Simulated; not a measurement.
# Mg3C: a trial structure relaxed, part 4 of 4

Where does Mg3C go from the start given, Ni3Sn (D0_19) type (P6_3/mmc, No. 194)?

DFT PBE, scalar-relativistic, plane waves, PAW. Earlier steps stand in the parts before.

### 5 The relaxation (candidate A)

Input file input.yaml:

```yaml
crystal:
  lattice:
    - [7.700116039, 0.0, 0.0]
    - [-3.8500580195, 6.6684961019, 0.0]
    - [0.0, 0.0, 3.0657891305]
  atoms:
    - { symbol: Mg, position: [0.7911828499, 0.5823656997, 0.25] }
    - { symbol: Mg, position: [0.2088171501, 0.7911828499, 0.75] }
    - { symbol: Mg, position: [0.4176343003, 0.2088171501, 0.25] }
    - { symbol: Mg, position: [0.2088171501, 0.4176343003, 0.75] }
    - { symbol: Mg, position: [0.7911828499, 0.2088171501, 0.25] }
    - { symbol: Mg, position: [0.5823656997, 0.7911828499, 0.75] }
    - { symbol: C, position: [0.3333333333, 0.6666666667, 0.25] }
    - { symbol: C, position: [0.6666666667, 0.3333333333, 0.75] }
basis:
  ecutwfc: 420
kpoints:
  mp_grid: { grid: [6, 6, 12] }
hamiltonian:
  xc: pbe
scf:
  occupations: { method: gaussian, width: 0.1 }
output:
  forces: true
  stress: true
  eigenvalues: true
relax:
  adjacent_minimum: "off"
  f_tol: 0.01
  max_steps: 80
  cell: { stress_tol: 0.05 }
```

Command:

```bash
> dft run input.yaml --threads 1 --pin off --max-ram 2560MiB --backend cpu --events-out ev --progress --plain --runs-dir out
```

The program printed:

```text
Warning: RAYON_NUM_THREADS=1 ignored (pool sized by the plan → 1); use --threads N
Engine: dft, x86_64-unknown-linux-gnu
Pseudopotentials: kind: paw
Pseudopotential: Mg, paw, valence charge 10, recommended cutoff 420 eV (normal), Mg.paw
Pseudopotential: C, paw, valence charge 4, recommended cutoff 420 eV (normal), C.paw
Functional definition: PBE
  parameter kappa = 0.804
  parameter beta = 0.06672455060314922
  exchange = pbe_x(kappa = kappa, mu = beta*pi^2/3)
  correlation = pbe_c(beta = beta)
Crystal: 8 atoms, lattice volume = 157.423 Å³
Basis set: ecut = 420 eV, 3053 PW (Γ), exchange–correlation on 108×108×48 points (8 copies of the dense FFT grid, shifted against one another)
Bands: 42, of which v1, the nominal top of the filled ones, is band 34 counted from 1 (33 counted from 0)
Symmetry: 24 space group operations
Space group: P63/mmc (ITA 194), of the structure as read, at distance tolerance 5.4e-5 Å
k-points: 49 of 432
Non-local potential: Mg, projectors of the file, l = 0: 3, l = 1: 2, l = 2: 1
Non-local potential: C, projectors of the file, l = 0: 2, l = 1: 2, l = 2: 1
PAW form: soft (Blöchl's): semilocal exchange-correlation on the pseudo side does not see the compensation charge
PAW one-centre angular grid: Mg, 110 points (default); XC on 64 Gauss nodes
PAW one-centre angular grid: C, 110 points (default); XC on 64 Gauss nodes
Initial density: superposition of atomic densities (neutral atoms: chi_scale 0, normalization atom), corrected by the library's trained network
Initial wavefunctions: pseudopotential atomic-orbital guess
Functional: x = pbe(κ = 0.804, μ = 0.2195149727645171), c = pbe(β = 0.06672455060314922)
SCF iter   1: F=—  HF=-12040.098110 eV  |F-HF|=—  |Δ(HF+E_count)|=         —  Δρ=2.92e-3  dr2=8.52e-2  ethr=1.77e-3  ⟨swp⟩=7.7  Hψ=9419  notcnv=0
preconditioner: auto → Kerker (q_TF=auto, 2.372 Å⁻¹)  [metal: Δε(μ)=0.002 eV  Ē_g=6.554 eV  σ=0.100 eV  W_gap=0.01  n_scr=32 (ndim 8)  ℏωp=13.2 eV  f_vac=0.007  D(μ)=6.46/eV (n_scr^D=56)]
SCF iter   2: F=—  HF=-12040.091841 eV  |F-HF|=—  |Δ(HF+E_count)|=   6.27e-3  Δρ=2.13e-3  dr2=3.72e-2  ethr=1.25e-4  ⟨swp⟩=1.0  Hψ=2450  notcnv=0
SCF iter   3: F=—  HF=-12040.086211 eV  |F-HF|=—  |Δ(HF+E_count)|=   5.63e-3  Δρ=8.28e-4  dr2=8.06e-3  ethr=5.47e-5  ⟨swp⟩=1.9  Hψ=2030  notcnv=0
SCF iter   4: F=—  HF=-12040.084387 eV  |F-HF|=—  |Δ(HF+E_count)|=   1.82e-3  Δρ=3.69e-4  dr2=4.89e-4  ethr=1.19e-5  ⟨swp⟩=2.0  Hψ=2263  notcnv=0
SCF iter   5: F=—  HF=-12040.084388 eV  |F-HF|=—  |Δ(HF+E_count)|=   3.91e-7  Δρ=9.72e-5  dr2=2.84e-5  ethr=7.19e-7  ⟨swp⟩=2.0  Hψ=2288  notcnv=0
SCF iter   6: F=—  HF=-12040.084401 eV  |F-HF|=—  |Δ(HF+E_count)|=   1.30e-5  Δρ=3.12e-5  dr2=3.46e-6  ethr=4.17e-8  ⟨swp⟩=2.0  Hψ=2319  notcnv=0  defer=2
SCF iter   7: F=—  HF=-12040.084401 eV  |F-HF|=—  |Δ(HF+E_count)|=   8.28e-7  Δρ=8.85e-6  dr2=1.52e-7  ethr=5.09e-9  ⟨swp⟩=2.0  Hψ=2287  notcnv=0  defer=2
SCF iter   8: F=-12040.084402 eV  HF=-12040.084402 eV  |F-HF|=1.03e-8  |Δ(HF+E_count)|=   4.46e-8  Δρ=3.12e-6  dr2=1.34e-8  ethr=1.47e-10  ⟨swp⟩=9.1  Hψ=7781  notcnv=0
SCF 1 converged in 8 iterations: F = -12040.084402 eV  dr2 = 1.34e-8
relax step   1: F+E_penalty+E_count = -12040.08440152 eV  Δ(F+E_penalty+E_count) = +0.000e0 eV  max|allowed force component| = 1.173e-2 eV/Å  Δτ_max = 0.0000 Å  P = +0.177 GPa  Ω = 157.423 Å³  (8 SCF iters, dr2 threshold 1.00e-7 eV, accepted)
Crystal: 8 atoms, lattice volume = 160.879 Å³
Basis set: ecut = 420 eV, 3077 PW (Γ), exchange–correlation on 108×108×48 points (8 copies of the dense FFT grid, shifted against one another)
Initial density: handed on by an earlier stage of this run
Initial wavefunctions: those handed on with the density
iter 1 solved again at ethr=8.21e-5 eV; its pass at ethr=3.10e-3 eV (dr2=5.58e-2 eV) is discarded
SCF iter   1: F=—  HF=-12040.115385 eV  |F-HF|=—  |Δ(HF+E_count)|=         —  Δρ=4.52e-3  dr2=5.57e-2  ethr=8.21e-5  ⟨swp⟩=1.0  Hψ=10000  notcnv=0
preconditioner: auto → LDOS  [metal: Δε(μ)=0.009 eV  Ē_g=6.466 eV  σ=0.100 eV  W_gap=0.05  n_scr=32 (ndim 8)  ℏωp=13.1 eV  f_vac=0.021  D(μ)=4.31/eV (n_scr^D=20)  β→1.0]
SCF iter   2: F=—  HF=-12040.109382 eV  |F-HF|=—  |Δ(HF+E_count)|=   6.00e-3  Δρ=1.27e-3  dr2=2.80e-3  ethr=8.19e-5  ⟨swp⟩=1.9  Hψ=2195  notcnv=0
SCF iter   3: F=—  HF=-12040.109194 eV  |F-HF|=—  |Δ(HF+E_count)|=   1.88e-4  Δρ=6.02e-4  dr2=7.47e-4  ethr=4.12e-6  ⟨swp⟩=2.0  Hψ=2553  notcnv=0
SCF iter   4: F=—  HF=-12040.109185 eV  |F-HF|=—  |Δ(HF+E_count)|=   8.51e-6  Δρ=1.91e-4  dr2=8.97e-5  ethr=1.10e-6  ⟨swp⟩=1.0  Hψ=2058  notcnv=0
SCF iter   5: F=-12040.109180 eV  HF=-12040.109180 eV  |F-HF|=3.40e-8  |Δ(HF+E_count)|=   5.12e-6  Δρ=2.20e-5  dr2=5.71e-7  ethr=1.18e-9  ⟨swp⟩=5.2  Hψ=8117  notcnv=0
SCF 2 converged in 5 iterations: F = -12040.109180 eV  dr2 = 5.71e-7
relax step   2: F+E_penalty+E_count = -12040.10918018 eV  Δ(F+E_penalty+E_count) = -2.478e-2 eV  max|allowed force component| = 7.074e-2 eV/Å  Δτ_max = 0.0155 Å  P = -0.149 GPa  Ω = 160.879 Å³  energy of the carried Pulay correction = -1.351e-3 eV  (5 SCF iters, dr2 threshold 8.00e-7 eV, accepted)
Crystal: 8 atoms, lattice volume = 161.585 Å³
Basis set: ecut = 420 eV, 3195 PW (Γ), exchange–correlation on 108×108×48 points (8 copies of the dense FFT grid, shifted against one another)
iter 1 solved again at ethr=7.89e-5 eV; its pass at ethr=3.10e-3 eV (dr2=5.36e-2 eV) is discarded
SCF iter   1: F=—  HF=-12040.033256 eV  |F-HF|=—  |Δ(HF+E_count)|=         —  Δρ=4.03e-3  dr2=5.35e-2  ethr=7.89e-5  ⟨swp⟩=1.0  Hψ=9531  notcnv=0
preconditioner: auto → LDOS  [metal: Δε(μ)=0.063 eV  Ē_g=6.372 eV  σ=0.100 eV  W_gap=0.33  n_scr=32 (ndim 8)  ℏωp=13.1 eV  f_vac=0.029  D(μ)=3.16/eV (n_scr^D=18)  β→1.0]
SCF iter   2: F=—  HF=-12040.026530 eV  |F-HF|=—  |Δ(HF+E_count)|=   6.73e-3  Δρ=1.00e-3  dr2=1.10e-3  ethr=7.86e-5  ⟨swp⟩=1.9  Hψ=2230  notcnv=0
SCF iter   3: F=—  HF=-12040.026930 eV  |F-HF|=—  |Δ(HF+E_count)|=   3.99e-4  Δρ=1.63e-4  dr2=1.07e-4  ethr=1.61e-6  ⟨swp⟩=2.0  Hψ=2544  notcnv=0
SCF iter   4: F=—  HF=-12040.026911 eV  |F-HF|=—  |Δ(HF+E_count)|=   1.88e-5  Δρ=5.30e-5  dr2=5.62e-6  ethr=1.58e-7  ⟨swp⟩=2.0  Hψ=2544  notcnv=0
SCF iter   5: F=-12040.026911 eV  HF=-12040.026911 eV  |F-HF|=2.09e-9  |Δ(HF+E_count)|=   1.90e-7  Δρ=6.00e-6  dr2=8.34e-8  ethr=1.18e-9  ⟨swp⟩=6.7  Hψ=7856  notcnv=0
SCF 3 converged in 5 iterations: F = -12040.026911 eV  dr2 = 8.34e-8
relax step   3: F+E_penalty+E_count = -12040.02691106 eV  Δ(F+E_penalty+E_count) = +8.227e-2 eV  max|allowed force component| = 3.520e-1 eV/Å  Δτ_max = 0.0207 Å  P = +0.340 GPa  Ω = 161.585 Å³  energy of the carried Pulay correction = -1.623e-3 eV  (5 SCF iters, dr2 threshold 8.00e-7 eV, rejected (line search))
[... 14 lines left out ...]
relax step   4: F+E_penalty+E_count = -12040.12825912 eV  Δ(F+E_penalty+E_count) = -1.908e-2 eV  max|allowed force component| = 8.756e-2 eV/Å  Δτ_max = 0.0034 Å  P = -0.181 GPa  Ω = 162.135 Å³  energy of the carried Pulay correction = -1.834e-3 eV  (8 SCF iters, accepted)
[... 10 lines left out ...]
relax step   5: F+E_penalty+E_count = -12040.11696281 eV  Δ(F+E_penalty+E_count) = +1.130e-2 eV  max|allowed force component| = 1.505e-1 eV/Å  Δτ_max = 0.0106 Å  P = +0.107 GPa  Ω = 162.180 Å³  energy of the carried Pulay correction = -1.852e-3 eV  (5 SCF iters, dr2 threshold 8.00e-7 eV, rejected (line search))
[... 13 lines left out ...]
relax step   6: F+E_penalty+E_count = -12040.13140518 eV  Δ(F+E_penalty+E_count) = -3.146e-3 eV  max|allowed force component| = 1.222e-1 eV/Å  Δτ_max = 0.0319 Å  P = +0.280 GPa  Ω = 158.214 Å³  energy of the carried Pulay correction = -3.118e-4 eV  (8 SCF iters, accepted)
[... 9 lines left out ...]
relax step   7: F+E_penalty+E_count = -12040.14089840 eV  Δ(F+E_penalty+E_count) = -9.493e-3 eV  max|allowed force component| = 7.266e-3 eV/Å  Δτ_max = 0.0262 Å  P = -0.060 GPa  Ω = 161.909 Å³  energy of the carried Pulay correction = -1.748e-3 eV  (4 SCF iters, dr2 threshold 8.00e-7 eV, accepted)
[... 7 lines left out ...]
relax step   8: F+E_penalty+E_count = -12040.14108463 eV  Δ(F+E_penalty+E_count) = -1.862e-4 eV  max|allowed force component| = 1.788e-3 eV/Å  Δτ_max = 0.0011 Å  P = -0.014 GPa  Ω = 161.704 Å³  energy of the carried Pulay correction = -1.669e-3 eV  (3 SCF iters, dr2 threshold 7.19e-8 eV, accepted)
Basis set: ecut = 420 eV, 3099 PW (Γ), exchange–correlation on 108×108×40 points (8 copies of the dense FFT grid, shifted against one another)
Initial wavefunctions: pseudopotential atomic-orbital guess (no wavefunctions were taken with the density)
iter 1 solved again at ethr=1.20e-8 eV; its pass at ethr=3.10e-3 eV (dr2=8.17e-6 eV) is discarded
SCF iter   1: F=—  HF=-12040.143738 eV  |F-HF|=—  |Δ(HF+E_count)|=         —  Δρ=1.21e-4  dr2=4.32e-6  ethr=1.20e-8  ⟨swp⟩=4.0  Hψ=14725  notcnv=0
SCF iter   2: F=—  HF=-12040.144057 eV  |F-HF|=—  |Δ(HF+E_count)|=   3.19e-4  Δρ=2.13e-5  dr2=9.33e-7  ethr=6.35e-9  ⟨swp⟩=2.0  Hψ=2552  notcnv=0
SCF iter   3: F=—  HF=-12040.144057 eV  |F-HF|=—  |Δ(HF+E_count)|=   1.95e-7  Δρ=3.66e-6  dr2=1.24e-8  ethr=1.37e-9  ⟨swp⟩=2.0  Hψ=2543  notcnv=0
SCF iter   4: F=—  HF=-12040.144057 eV  |F-HF|=—  |Δ(HF+E_count)|=   3.87e-8  Δρ=3.66e-7  dr2=8.83e-11  ethr=1.82e-11  ⟨swp⟩=2.0  Hψ=2566  notcnv=0
SCF iter   5: F=-12040.144057 eV  HF=-12040.144057 eV  |F-HF|=1.82e-12  |Δ(HF+E_count)|=  2.26e-10  Δρ=8.04e-8  dr2=7.26e-12  ethr=1.00e-12  ⟨swp⟩=5.3  Hψ=7286  notcnv=0
SCF 9 converged in 5 iterations: F = -12040.144057 eV  dr2 = 7.26e-12
relax step   9: F+E_penalty+E_count = -12040.14405660 eV  Δ(F+E_penalty+E_count) = -2.972e-3 eV  max|allowed force component| = 1.929e-3 eV/Å  Δτ_max = 0.0000 Å  P = +0.013 GPa  Ω = 161.704 Å³  stress off target by 2.56e-2 GPa  SCF on the basis re-selected at this cell (its energy is not comparable with the rows above)  (5 SCF iters)
basis re-selected at this cell: Δ(F+E_penalty+E_count) = -2.972e-3 eV, ΔP = +0.026 GPa vs the last step (what re-selecting the basis moved, of the pressure what is left beyond the Pulay correction that the steps carried, after the strain that the cell walked since its last selection, with what the two solves' SCF thresholds leave and, on support functions, any second-order correction that the steps lacked; it is no measure of the basis error at this ecutwfc). The dense FFT grid was sized anew with the basis: this SCF ran on 54×54×20 points, the steps before it on 54×54×24, so part of this shift can come from that change (see relax.cell in the input reference). This SCF's stress stands 2.56e-2 GPa from its target on what of the cell is left free (relax.cell.stress_tol is 5.00e-2 GPa) and its largest allowed force component is 1.93e-3 eV/Å (relax.f_tol is 1.00e-2 eV/Å): within both
SCF converged after 5 iterations
Free energy (F): -12040.144057 eV
Harris-Foulkes:  -12040.144057 eV  (|F-HF|=1.82e-12)
Internal energy: -12040.133690 eV  (E = F + TS)
E sigma→0 (E₀):  -12040.138873 eV
Entropy (-TS):   -0.010366 eV (-1.296 meV/atom)
Fermi energy:    5.160724 eV
--- Per-component energies (eV) ---
  E_band       = -2168.826989
  E_kinetic    = 619.266897
  E_local      = -10880.515091  (includes V_loc(G=0)·N_el)
  E_nonlocal   = 627.664356
  E_hartree    = 3989.653305
  E_xc         = -265.707203
  E_vxc        = -337.823228  (∫ρ·V_xc dr)
  E_paw        = -1949.873862  (= ΣΔE_a)
  E_vpaw       = -176.726787  (= ΣTr[D̂ρ^β])
  E_aug_tail   = 0.000002  (compensation charges beyond the density's cutoff)
  E_ewald      = -4180.622093
  E_smearing   = -0.010366  (= −TS)
  E_closure    = -0.000000  (closes the sum)
  Σ components = -12040.144057   (vs F -12040.144057, Δ=0.00e0)
--- Forces (eV/Å), atoms counted from 1 ---
  atom   1  Mg     0.00000000    -0.00192860     0.00000000
  atom   2  Mg     0.00167022    -0.00096430     0.00000000
  atom   3  Mg     0.00167022     0.00096430     0.00000000
  atom   4  Mg     0.00000000     0.00192860     0.00000000
  atom   5  Mg    -0.00167022     0.00096430     0.00000000
  atom   6  Mg    -0.00167022    -0.00096430     0.00000000
  atom   7  C      0.00000000     0.00000000     0.00000000
  atom   8  C      0.00000000    -0.00000000     0.00000000
  max |Σ_I F_I| component: 1.50e-17 eV/Å
--- Stress (GPa, compression-positive) ---
        0.025647      -0.000000       0.000000
       -0.000000       0.025647       0.000000
        0.000000       0.000000      -0.013302
  P = ⅓ Tr σ = 0.0127 GPa (0.127 kbar)
--- Band table (eV; the first three rows and the last of 49) ---
  k-point 0: bands = ["-70.5792", "-70.5776", "-70.5765", "-70.5765", "-70.5757", "-70.5757", "-37.3933", "-37.3933", "-37.3871", "-37.3855", "-37.3855", "-37.3707", "-37.3237", "-37.3166", "-37.2942", "-37.2942", "-37.2917", "-37.2917", "-37.2913", "-37.2873", "-37.2871", "-37.2871", "-37.2852", "-37.2852", "-5.8224", "-5.4910", "0.5435", "0.5435", "1.1320", "1.1320", "1.2040", "4.2590", "4.2590", "5.9099", "5.9672", "6.4258", "6.4708", "6.4708", "7.2419", "8.3415", "8.3415", "9.0489"]
  k-point 1: bands = ["-70.5790", "-70.5775", "-70.5763", "-70.5763", "-70.5755", "-70.5755", "-37.3929", "-37.3929", "-37.3866", "-37.3854", "-37.3854", "-37.3707", "-37.3233", "-37.3164", "-37.2939", "-37.2939", "-37.2938", "-37.2917", "-37.2917", "-37.2901", "-37.2895", "-37.2895", "-37.2878", "-37.2878", "-5.7378", "-5.4121", "0.6437", "0.6437", "1.2350", "1.2350", "1.3067", "4.3358", "4.3358", "5.4104", "5.4651", "6.5251", "6.5251", "6.5909", "7.3485", "8.4406", "8.4406", "9.1402"]
  k-point 2: bands = ["-70.5784", "-70.5771", "-70.5757", "-70.5757", "-70.5751", "-70.5751", "-37.3919", "-37.3919", "-37.3852", "-37.3851", "-37.3851", "-37.3709", "-37.3221", "-37.3162", "-37.3005", "-37.2974", "-37.2966", "-37.2966", "-37.2949", "-37.2949", "-37.2930", "-37.2930", "-37.2908", "-37.2908", "-5.4896", "-5.1815", "0.9396", "0.9396", "1.5368", "1.5368", "1.6052", "4.2672", "4.3990", "4.5611", "4.5611", "6.6740", "6.6740", "6.9537", "7.6685", "8.7229", "8.7229", "9.3604"]
  k-point 48: bands = ["-70.5756", "-70.5756", "-70.5733", "-70.5733", "-70.5733", "-70.5733", "-37.3859", "-37.3859", "-37.3855", "-37.3855", "-37.3759", "-37.3759", "-37.3283", "-37.3283", "-37.3245", "-37.3245", "-37.3241", "-37.3241", "-37.3150", "-37.3150", "-37.2891", "-37.2891", "-37.2890", "-37.2890", "-3.8737", "-3.8737", "0.5176", "0.5176", "2.9746", "2.9746", "3.1595", "3.1595", "5.6035", "5.6035", "5.9716", "5.9716", "7.2929", "7.2929", "7.8868", "7.8868", "8.2080", "8.2080"]
--- Relaxed structure (8 steps of the walk, 6 accepted, 1 SCFs on fresh bases) ---
  F+E_penalty+E_count = -12040.14405660 eV   max|allowed force component| = 1.929e-3 eV/Å   (the final SCF, on the basis selected at the relaxed cell)
  cell:  # Å, volume = 161.7041 Å³
    - [7.931973150817213, -2.9525033740767565e-33, 0.0]
    - [-3.9659865754086066, 6.869290250743803, 0.0]
    - [0.0, 0.0, 2.9677534254849958]
  atoms:
    - { symbol: Mg, position: [0.7902789106917241, 0.5805578213834482, 0.24999999999999994] }
    - { symbol: Mg, position: [0.20972108930827574, 0.7902789106917242, 0.7499999999999998] }
    - { symbol: Mg, position: [0.4194421786165515, 0.20972108930827574, 0.24999999999999994] }
    - { symbol: Mg, position: [0.20972108930827574, 0.4194421786165515, 0.7499999999999998] }
    - { symbol: Mg, position: [0.790278910691724, 0.20972108930827574, 0.24999999999999994] }
    - { symbol: Mg, position: [0.5805578213834484, 0.7902789106917242, 0.7499999999999998] }
    - { symbol: C, position: [0.3333333333333333, 0.6666666666666666, 0.24999999999999994] }
    - { symbol: C, position: [0.6666666666666666, 0.3333333333333333, 0.7499999999999998] }
```

It took 3.5 min on 1 thread of Intel Xeon Platinum 8259CL at 2.50GHz (Skylake/Cascade Lake), shared host; peak memory 0.6 GiB.

The steps of the relaxation:

| step | E - E(step 1) (eV/cell) | largest force component (eV/Å) | pressure (GPa) | volume (Å³) |
| --- | --- | --- | --- | --- |
| 1 | 0.0000 | 0.0117 | 0.18 | 157.42 |
| 2 | -0.0248 | 0.0707 | -0.15 | 160.88 |
| 3 | 0.0575 | 0.3520 | 0.34 | 161.58 |
| 4 | -0.0439 | 0.0876 | -0.18 | 162.13 |
| 5 | -0.0326 | 0.1505 | 0.11 | 162.18 |
| 6 | -0.0470 | 0.1222 | 0.28 | 158.21 |
| 7 | -0.0565 | 0.0073 | -0.06 | 161.91 |
| 8 | -0.0567 | 0.0018 | -0.01 | 161.70 |
| 9 | -0.0597 | 0.0019 | 0.01 | 161.70 |

Step 1 is the start. Step 9 repeats the geometry before it on a plane-wave basis chosen anew for that cell, so its energy need not be comparable with the rows above. Steps 3, 5 were tried and not accepted.

|  | before | after | change |
| --- | --- | --- | --- |
| a (Å) | 7.700 | 7.932 | +3.0 % |
| b (Å) | 7.700 | 7.932 | +3.0 % |
| c (Å) | 3.066 | 2.968 | -3.2 % |
| volume (Å³/atom) | 19.68 | 20.21 | +2.7 % |
| shortest distance (Å) | 2.260 | 2.255 | -0.2 % |
| space group (0.01 Å) | P6_3/mmc | P6_3/mmc | same |

Forces and stress were held to the start's 24 operations: a distortion of lower symmetry was not tested.

### 6 Changing settings: mp_grid.shift [0.5, 0.5, 0.5]

Input file input.yaml:

```yaml
crystal:
  lattice:
    - [7.9319731508, 0.0, 0.0]
    - [-3.9659865754, 6.8692902507, 0.0]
    - [0.0, 0.0, 2.9677534255]
  atoms:
    - { symbol: Mg, position: [0.7902789107, 0.5805578214, 0.25] }
    - { symbol: Mg, position: [0.2097210893, 0.7902789107, 0.75] }
    - { symbol: Mg, position: [0.4194421786, 0.2097210893, 0.25] }
    - { symbol: Mg, position: [0.2097210893, 0.4194421786, 0.75] }
    - { symbol: Mg, position: [0.7902789107, 0.2097210893, 0.25] }
    - { symbol: Mg, position: [0.5805578214, 0.7902789107, 0.75] }
    - { symbol: C, position: [0.3333333333, 0.6666666667, 0.25] }
    - { symbol: C, position: [0.6666666667, 0.3333333333, 0.75] }
basis:
  ecutwfc: 420
kpoints:
  mp_grid: { grid: [6, 6, 12], shift: [0.5, 0.5, 0.5] }
hamiltonian:
  xc: pbe
scf:
  occupations: { method: gaussian, width: 0.1 }
output:
  forces: true
  eigenvalues: true
  stress: true
```

Command:

```bash
> dft run input.yaml --threads 1 --pin off --max-ram 2560MiB --backend cpu --events-out ev --progress --plain --runs-dir out
```

The program printed, cut to the lines that bear on the results:

```text
Warning: crystal.symmetry: narrowed to the stabiliser of the k-point mesh — unitary ops 24 → 8; excluded 16 operations that carry a point of the 6×6×12 mesh (shift [0.5, 0.5, 0.5]) off the mesh (the run samples exactly the mesh kpoints.mp_grid names, as under crystal.symmetry.detect: [...]
Warning: RAYON_NUM_THREADS=1 ignored (pool sized by the plan → 1); use --threads N
[...]
[... 3 set-up lines as earlier in the session ...]
[...]
  atom   2  Mg     0.11097339    -0.06407051    -0.00000000
  atom   3  Mg     0.10983124     0.06402676    -0.00000000
  atom   4  Mg     0.00053319     0.12713002     0.00000000
  atom   5  Mg    -0.11097339     0.06407051     0.00000000
  atom   6  Mg    -0.10983124    -0.06402676     0.00000000
  atom   7  C      0.00025192    -0.00014545    -0.00000000
  atom   8  C     -0.00025192     0.00014545     0.00000000
[...]
--- Stress (GPa, compression-positive) ---
       -0.742584      -0.015084      -0.000000
       -0.015084      -0.760001       0.000000
       -0.000000       0.000000       2.057175
  P = ⅓ Tr σ = 0.1849 GPa (1.849 kbar)
--- Band table (eV; the first three rows and the last of 72) ---
[...]
```

Wall time 35 s (1 thread of Intel Xeon Platinum 8259CL at 2.50GHz (Skylake/Cascade Lake), shared host); peak memory 0.64 GiB.

| run | ending | energy change | pressure (GPa) | gap (eV) | force (eV/Å) | cycles | time |
| --- | --- | --- | --- | --- | --- | --- | --- |
| step 5 | converged | 0 | 0.0 | 0.00 | 0.00 | - | 3.5 min |
| variant | converged | +7.2 meV/atom | 0.2 | 0.00 | 0.13 | 7 | 35 s |

Changing the k-point mesh moves the energy by +7.2 meV/atom, and the largest force goes from 0.00 to 0.13 eV/Å. The energy is not variational in the mesh, so the sign tells nothing.

### 7 Results

What follows sums up all 4 parts.

Formation energies count from the elements, computed with the same settings in runs not shown here.

Rows marked E are candidates relaxed earlier by the same steps.

| candidate | start | space group at the end | atoms | volume (Å³/atom) | energy above the lowest (meV/atom) | gap on the mesh (eV) | formation energy (eV/atom) |
| --- | --- | --- | --- | --- | --- | --- | --- |
| A | Ni3Sn (D0_19) type (P6_3/mmc, No. 194) | P6_3/mmc | 8 | 20.21 | 0.0 | 0.00 | +0.570 |
| E1 | A15 type (Pm-3n, No. 223) | Pm-3n | 8 | 16.85 | 425.6 | 0.00 | +0.995 |

A (P6_3/mmc) is lowest, 426 meV/atom under E1. Other structures, not tried here, may lie lower. The lowest formation energy here, +0.57 eV/atom, is positive, so the elements lie lower than the structures tried; another structure of the compound can lie lower.
